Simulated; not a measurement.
# PtSe2: the cost of one run

Program: an electronic-structure code. Level of theory: DFT PBE+D3(BJ), scalar-relativistic, plane waves, PAW. These are calculated values, not measurements.

The COD entry's cell or inner coordinates are ideal or old and differ from later refinements, so a difference from it is no clean test against experiment.

3 further runs of the same task are left out: 1 for a known fault of the program, 2 set aside as unsound or not needed.

### 1 Starting point

The structure is trigonal, space group P-3m1 (No. 164). The conventional cell has a = 3.771 Å, b = 3.771 Å, c = 4.823 Å, α = 90.00°, β = 90.00°, γ = 120.00°. Pt (site symmetry -3m) is surrounded by 6 Se at 2.53 Å. Se (site symmetry 3m) has 3 Pt at 2.53 Å as nearest neighbours.

Structure file:

```
Pt Se
1.0
     3.77146    0.00000    0.00000
    -1.88573    3.26618    0.00000
     0.00000    0.00000    4.82331
Pt Se
1 2
Direct
  0.00000 0.00000 0.00000
  0.33333 0.66667 0.26546
  0.66667 0.33333 0.73454
```

It is the result of an earlier relaxation at this level (volume 19.80 Å³/atom; gap on the mesh: none (metal)).

### 2 Point at V/V0 = 0.97

Input file input.yaml:

```yaml
crystal:
  lattice:
    - [3.7333590077, 0.0, 0.0]
    - [-1.8666795038, 3.2331837421, 0.0]
    - [0.0, 0.0, 4.774583246]
  atoms:
    - { symbol: Pt, position: [0.0, 0.0, 0.0] }
    - { symbol: Se, position: [0.3333333333, 0.6666666667, 0.2654558734] }
    - { symbol: Se, position: [0.6666666667, 0.3333333333, 0.7345441266] }
basis:
  ecutwfc: 420
kpoints:
  mp_grid: { grid: [15, 15, 10] }
hamiltonian:
  xc: pbe
  dispersion: d3bj
scf:
  occupations: { method: gaussian, width: 0.1 }
output:
  forces: true
  stress: true
  eigenvalues: true
relax:
  adjacent_minimum: "off"
  f_tol: 0.01
  max_steps: 30
  cell: { stress_tol: 0.1, fix: [volume] }
```

Command:

```sh
dft run input.yaml --threads 1 --pin off --max-ram 2560MiB --backend cpu --events-out ev --progress --plain --runs-dir out
```

What time and memory should one allow on 1 thread of AMD EPYC 7R43 (Zen 3), shared host?

About 76 s, with a peak of 0.64 GiB.
